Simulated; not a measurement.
# GaBNH (triplet): trial inputs and their diagnosis

2 inputs are run for GaBNH (triplet) as typed; the log has to tell whether the result can be used and what must change.

The runs use an electronic-structure code, Gaussian basis; the settings change from run to run.

24 further runs of the same task are left out: 2 for a known fault of the program, 12 that didn't finish, 10 set aside as unsound or not needed. Runs told in other sessions of the task aren't counted.

### 1 The geometry

The geometry is a PBE0/def2-TZVP stationary point (not a proven minimum). No spin-orbit coupling is included. The filled d shell of Ga may be among the frozen orbitals whatever the setting's name suggests.

4 atoms, charge 0, spin multiplicity 3.

Atoms are counted from 1 here; the program's logs count them from 0.

Bond lengths: B1–Ga2 1.954 Å, B1–H4 1.184 Å, Ga2–N3 1.793 Å. Angles: Ga2–B1–H4 151.4°, B1–Ga2–N3 171.5°.

### 2 Try 1

Contents of in.yaml:

```yaml
crystal:
  periodic: [false, false, false]
  atoms:
    - {symbol: B, position_ang: [0.000015, -0.190793, 1.147052]}
    - {symbol: Ga, position_ang: [0.000028, 0.004280, -0.797193]}
    - {symbol: N, position_ang: [0.000001, -0.082369, -2.588548]}
    - {symbol: H, position_ang: [-0.000044, 0.268883, 2.238689]}
basis:
  gaussian: {orbitals: cc-pVDZ}
magnetization: {spin_polarized: false, initial_magnetization: 2}
correlation: {method: ccsdtqp, electrons: outside_noble_gas}
output: {forces: true}
```

Run with:

```sh
$ dft run in.yaml --threads 1 --pin off --events-out ev --progress --plain --max-ram 2393MiB
```

The log of the run:

```text
Error: YAML parse error: error: line 11 column 23: unknown variant `ccsdtqp`, expected one of mp2, rpa, ccsd, ccsd_t, bccd, bccd_t, ccsdt, ccsdt_q, ccsdt_q_b, ccsdtq, fci, sc_nevpt2, fic_nevpt4_sd, fic_mrcisd_q, fic_mrcisd_q_relaxed
  --> <input>:11:23
   |
 9 |   gaussian: {orbitals: cc-pVDZ}
10 | magnetization: {spin_polarized: false, initial_magnetization: 2}
11 | correlation: {method: ccsdtqp, electrons: outside_noble_gas}
   |                       ^ unknown variant `ccsdtqp`, expected one of mp2, rpa, ccsd, ccsd_t, bccd, bccd_t, ccsdt, ccsdt_q, ccsdt_q_b, ccsdtq, fci, sc_nevpt2, fic_nevpt4_sd, fic_mrcisd_q, fic_mrcisd_q_relaxed
12 | output: {forces: true}
   |
```

It took 0.03 s on 1 thread of Arm Neoverse V1, shared host.

Diagnosis: The run was refused. The method's name isn't one that the program knows. To mend it, name one from the list in the message.

### 3 Try 2

Contents of in.yaml:

```yaml
crystal:
  periodic: [false, false, false]
  atoms:
    - {symbol: B, position_ang: [0.000015, -0.190793, 1.147052]}
    - {symbol: Ga, position_ang: [0.000028, 0.004280, -0.797193]}
    - {symbol: N, position_ang: [0.000001, -0.082369, -2.588548]}
    - {symbol: H, position_ang: [-0.000044, 0.268883, 2.238689]}
basis:
  gaussian: {orbitals: cc-pVDZ}
magnetization: {spin_polarized: false, initial_magnetization: 2}
correlation: {method: afqmc, electrons: outside_noble_gas}
```

Launched as before.

The log of the run:

```text
Error: YAML parse error: error: line 11 column 23: unknown variant `afqmc`, expected one of mp2, rpa, ccsd, ccsd_t, bccd, bccd_t, ccsdt, ccsdt_q, ccsdt_q_b, ccsdtq, fci, sc_nevpt2, fic_nevpt4_sd, fic_mrcisd_q, fic_mrcisd_q_relaxed
  --> <input>:11:23
   |
 9 |   gaussian: {orbitals: cc-pVDZ}
10 | magnetization: {spin_polarized: false, initial_magnetization: 2}
11 | correlation: {method: afqmc, electrons: outside_noble_gas}
   |                       ^ unknown variant `afqmc`, expected one of mp2, rpa, ccsd, ccsd_t, bccd, bccd_t, ccsdt, ccsdt_q, ccsdt_q_b, ccsdtq, fci, sc_nevpt2, fic_nevpt4_sd, fic_mrcisd_q, fic_mrcisd_q_relaxed
```

Run time: 0.03 s. Hardware: 1 thread of Arm Neoverse V1, shared host.

Diagnosis: The run was refused. The method's name isn't one that the program knows. Fix: name one from the list in the message.

### 4 How the runs ended

| try | level | ended | cause | time |
| --- | --- | --- | --- | --- |
| 1 | 'ccsdtqp'/cc-pVDZ | refused | the method's name isn't one that the program knows | 0.03 s |
| 2 | 'afqmc'/cc-pVDZ | refused | the method's name isn't one that the program knows | 0.03 s |

2 refused.
